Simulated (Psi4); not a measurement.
# MoO3 (molybdenum trioxide) at TPSS/def2-TZVPP (core potential, sweep point 4)

What is the vertical ionisation energy of MoO3 (molybdenum trioxide) at TPSS/def2-TZVPP (core potential, sweep point 4)? The job is set up through a Python script.

Program for the calculation: Psi4 1.11.

### 1 Starting point

MoO3: 4 atoms, total charge 0, spin state singlet. As SMILES, `[O]=[Mo](=[O])=[O]`. Geometry: relaxed at PBE0-D4/def2-TZVP.

Bond lengths: O1–Mo2 1.692 Å, Mo2–O3 1.692 Å, Mo2–O4 1.692 Å. Angles: O1–Mo2–O3 110.3°, O1–Mo2–O4 110.3°, O3–Mo2–O4 110.3°.

### 2 The energy at TPSS/def2-TZVPP (core potential, sweep point 4)

Contents of moo3.py:

```python
import psi4

psi4.set_memory(1600000000)
psi4.set_num_threads(1)
psi4.core.set_output_file('run.log', False)

mol = psi4.geometry("""
0 1
O     -1.82925489    -0.28308097     2.38577923
Mo    -0.26097118    -0.63589284    -0.37851214
O      2.84781727    -1.14819759     0.16780768
O     -0.65233346     1.95322092    -2.21362518
units bohr
symmetry c1
""")

psi4.set_options(dict(basis='def2-TZVPP', puream=True, scf_type='pk', dft_radial_points=99, dft_spherical_points=590))

E = psi4.energy("tpss")
print('E =', round(E, 9))
for k, v in sorted(psi4.core.scalar_variables().items()):
    print(f'{k:45s} {v:18.10f}')
```

The run is started by

```sh
python moo3.py
```

run.log, shortened:

```text
[...]
    !!!  WARNING: ECP capability is in beta. Please check occupations closely.  !!!
[...]
  Running in c1 symmetry.
[...]
  Nuclear repulsion =  141.662163929513753
[...]
  Multiplicity = 1
[...]
  Nalpha       = 19
  Nbeta        = 19
[...]
    Number of basis functions: 149
[...]
   @RKS iter   1:  -292.56395281465257    7.10294e-01   1.34000e-02 DIIS/ADIIS
[...]
   @RKS iter  12:  -294.10440157583901   -4.36480e-08   4.08143e-07 DIIS
[...]
    Orbital Energies [Eh]
    ---------------------
    Doubly Occupied:
       1A    -18.907672     2A    -18.907657     3A    -18.907648
       4A     -2.571382     5A     -1.612066     6A     -1.612055
       7A     -1.607100     8A     -0.869389     9A     -0.854571
      10A     -0.854556    11A     -0.394443    12A     -0.394438
      13A     -0.373513    14A     -0.373494    15A     -0.368390
      16A     -0.302362    17A     -0.283963    18A     -0.283963
      19A     -0.275924
[...]
  @RKS Final Energy:  -294.10440157583901
   => Energetics <=
    Nuclear Repulsion Energy =            141.6621639295137527
    One-Electron Energy =                -709.0379467115333227
    Two-Electron Energy =                 306.8869934641435293
    DFT Exchange-Correlation Energy =     -33.6156122579629724
    Empirical Dispersion Energy =           0.0000000000000000
    VV10 Nonlocal Energy =                  0.0000000000000000
    Total Energy =                       -294.1044015758390060
[...]
 Multipole Moments:
 ------------------------------------------------------------------------------------
     Multipole            Electronic (a.u.)      Nuclear  (a.u.)        Total (a.u.)
 ------------------------------------------------------------------------------------
 L = 1.  Multiply by 2.5417464519 to convert [e a0] to [Debye]
 Dipole X            :         -5.1123441            4.4055885           -0.7067555
 Dipole Y            :        -10.8088372            9.3146936           -1.4941437
 Dipole Z            :         -6.5643086            5.6567727           -0.9075359
 Magnitude           :                                                    1.8856272
[...]
```

On the terminal:

```text
E = -294.104401576
CURRENT ENERGY                                   -294.1044015758
CURRENT REFERENCE ENERGY                         -294.1044015758
DD SOLVATION ENERGY                                 0.0000000000
DFT FUNCTIONAL TOTAL ENERGY                      -294.1044015758
DFT TOTAL ENERGY                                 -294.1044015758
DFT VV10 ENERGY                                     0.0000000000
DFT XC ENERGY                                     -33.6156122580
GRID ELECTRONS ALPHA                               19.0000001226
GRID ELECTRONS BETA                                19.0000001226
GRID ELECTRONS TOTAL                               38.0000002451
NUCLEAR REPULSION ENERGY                          141.6621639295
ONE-ELECTRON ENERGY                              -709.0379467115
PCM POLARIZATION ENERGY                             0.0000000000
PE ENERGY                                           0.0000000000
SCF ITERATION ENERGY                             -294.1044015758
SCF ITERATIONS                                     12.0000000000
SCF TOTAL ENERGY                                 -294.1044015758
TWO-ELECTRON ENERGY                               306.8869934641
XC GRID RADIAL POINTS                              99.0000000000
XC GRID SPHERICAL POINTS                          590.0000000000
XC GRID TOTAL POINTS                           226271.0000000000
```

Wall time 90 s (1 thread of Intel Xeon Platinum 8259CL at 2.50GHz (Skylake/Cascade Lake), shared host); peak memory 1.3 GiB.

### 3 The doublet cation at the same level

Contents of calc.py:

```python
import psi4

psi4.set_memory(1600000000)
psi4.set_num_threads(1)
psi4.core.set_output_file('psi4.out', False)

m = psi4.geometry("""
1 2
O     -1.82925489    -0.28308097     2.38577923
Mo    -0.26097118    -0.63589284    -0.37851214
O      2.84781727    -1.14819759     0.16780768
O     -0.65233346     1.95322092    -2.21362518
units bohr
symmetry c1
""")

psi4.set_options({
    'basis': 'def2-TZVPP',
    'reference': 'uks',
    'puream': True,
    'scf_type': 'pk',
    'dft_radial_points': 99,
    'dft_spherical_points': 590,
    'maxiter': 100,
})

energy_value, wavefunction = psi4.energy("tpss", molecule=m, return_wfn=True)
print(f'tpss energy: {energy_value:.10f} Eh')
```

The run is started by

```sh
python calc.py
```

psi4.out, shortened:

```text
[...]
    !!!  WARNING: ECP capability is in beta. Please check occupations closely.  !!!
[...]
  Running in c1 symmetry.
[...]
  Nuclear repulsion =  141.662163929513753
[...]
  Multiplicity = 2
[...]
  Nalpha       = 19
  Nbeta        = 18
[...]
    Number of basis functions: 149
[...]
   @UKS iter   1:  -292.43915869714834    8.35088e-01   1.16806e-02 DIIS/ADIIS
[...]
   @UKS iter  18:  -293.70033127944123   -1.27582e-08   1.66779e-07 DIIS
[...]
   @S^2 Observed:                7.710043885E-01
[...]
    Orbital Energies [Eh]
    ---------------------
    Alpha Occupied:
       1A    -19.218902     2A    -19.218893     3A    -19.218829
       4A     -2.850067     5A     -1.892025     6A     -1.892025
       7A     -1.882239     8A     -1.168582     9A     -1.153440
      10A     -1.153396    11A     -0.685485    12A     -0.685455
      13A     -0.651104    14A     -0.651092    15A     -0.645763
      16A     -0.590245    17A     -0.582866    18A     -0.576132
      19A     -0.576118
    Alpha Virtual:
      20A     -0.438085    21A     -0.384119    22A     -0.384110
      23A     -0.279230    24A     -0.279226    25A     -0.246397
[...]
  @UKS Final Energy:  -293.70033127944123
   => Energetics <=
    Nuclear Repulsion Energy =            141.6621639295137527
    One-Electron Energy =                -698.1928784067820288
    Two-Electron Energy =                 296.0755746984105485
    DFT Exchange-Correlation Energy =     -33.2451915005835090
    Empirical Dispersion Energy =           0.0000000000000000
    VV10 Nonlocal Energy =                  0.0000000000000000
    Total Energy =                       -293.7003312794412295
[...]
 Multipole Moments:
 ------------------------------------------------------------------------------------
     Multipole            Electronic (a.u.)      Nuclear  (a.u.)        Total (a.u.)
 ------------------------------------------------------------------------------------
 L = 1.  Multiply by 2.5417464519 to convert [e a0] to [Debye]
 Dipole X            :         -4.9506749            4.4055885           -0.5450864
 Dipole Y            :        -10.4678622            9.3146936           -1.1531686
 Dipole Z            :         -6.3565522            5.6567727           -0.6997795
 Magnitude           :                                                    1.4548568
[...]
```

Standard output:

```text
tpss energy: -293.7003312794 Eh
```

Run time: 2.6 min. Hardware: 1 thread of Intel Xeon Platinum 8259CL at 2.50GHz (Skylake/Cascade Lake), shared host; peak memory 1.3 GiB.

### 4 What came out

At TPSS/def2-TZVPP (core potential, sweep point 4):

```
                                          quantity          value
                        singlet MoO3: total energy  -294.10440 Eh
                       singlet MoO3: dipole moment         4.79 D
                         singlet MoO3: HOMO energy       -7.51 eV
                         singlet MoO3: LUMO energy       -5.22 eV
                       singlet MoO3: HOMO–LUMO gap        2.29 eV
                      doublet cation: total energy  -293.70033 Eh
doublet cation: HOMO energy (highest over α and β)      -14.96 eV
 doublet cation: LUMO energy (lowest over α and β)      -14.50 eV
                              doublet cation: ⟨S²⟩          0.771
vertical ionisation energy (to the doublet cation)      10.995 eV
```

The vertical ionisation energy comes to 11.00 eV (1061 kJ/mol). The negative HOMO energy of the first species, 7.51 eV, lies 3.49 eV below that difference.
